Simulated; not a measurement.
# La2Mg2N: the cost of one run

Program: an electronic-structure code. Level of theory: DFT PBE, scalar-relativistic, plane waves, PAW. These are calculated values, not measurements.

4 further runs of the same task are left out: 1 that didn't finish, 3 set aside as unsound or not needed.

## Step 1: The starting structure

It takes space group P4mm (No. 99, tetragonal). Conventional cell: a = 3.965 Å, b = 3.965 Å, c = 22.947 Å, α = 90.00°, β = 90.00°, γ = 90.00°. Mg (site symmetry 4mm) has 4 La at 3.43 Å as nearest neighbours. La (site symmetry 4mm) is surrounded by 8 Mg at 3.43 Å and 5 La at 3.85 to 3.96 Å. Around Mg (site symmetry 4mm) lie 8 La at 3.38 to 3.43 Å. La (site symmetry 4mm) is surrounded by 4 Mg at 3.38 Å and 5 La at 3.85 to 3.96 Å.

Structure file:

```
Mg La
1.0
     3.96500    0.00000    0.00000
     0.00000    3.96500    0.00000
     0.00000    0.00000   22.94750
Mg La
2 2
Direct
  0.50000 0.50000 0.37041
  0.50000 0.50000 0.54255
  0.00000 0.00000 0.45680
  0.00000 0.00000 0.62450
```

Planes are indexed in the bulk's conventional cell (Pm-3m (No. 221)), a = 3.965 Å, b = 3.965 Å, c = 3.965 Å, α = 90.00°, β = 90.00°, γ = 90.00°.

It is a (100) slab, 5.9 Å thick as cut, with 17 Å of vacuum; its outer planes are La (top) and Mg (bottom). An earlier relaxation, lower half held, gave -16346.5570 eV, work function 2.49 eV (top face), 3.46 eV (bottom face), dipole along +c 0.084 e·Å per cell.

## Step 2: N at the top (La) site

Contents of input.yaml:

```yaml
crystal:
  lattice:
    - [3.9649987888, 0.0, 0.0]
    - [0.0, 3.9649987888, 0.0]
    - [0.0, 0.0, 24.9474981832]
  atoms:
    - { symbol: Mg, position: [0.5, 0.5, 0.3407155273] }
    - { symbol: La, position: [0.0, 0.0, 0.4201823893] }
    - { symbol: Mg, position: [0.5, 0.5, 0.4990512634] }
    - { symbol: La, position: [0.0, 0.0, 0.5744367273] }
    - { symbol: "N", position: [0.0, 0.0, 0.6858707469] }
basis:
  ecutwfc: 420
kpoints:
  mp_grid: { grid: [7, 7, 1] }
hamiltonian:
  xc: pbe
scf:
  occupations: { method: gaussian, width: 0.1 }
output:
  forces: true
  eigenvalues: true
  write_density: true
  write_potential: true
  elf: true
  volumetric_format: npy
relax:
  adjacent_minimum: "off"
  f_tol: 0.03
  max_steps: 70
  constraints: [{ sites: [0, 1] }]
efield:
  axis: 3
  dipole_correction: true
  ramp_width: 0.04
```

Launch:

```bash
$ dft run input.yaml --threads 4 --pin off --max-ram 10240MiB --backend cpu --events-out ev --progress --plain --runs-dir out
```

Q: Estimate wall time and peak memory on 4 threads of Intel Xeon Platinum 8488C (Sapphire Rapids), shared host.

About 32 s, with a peak of 0.88 GiB.
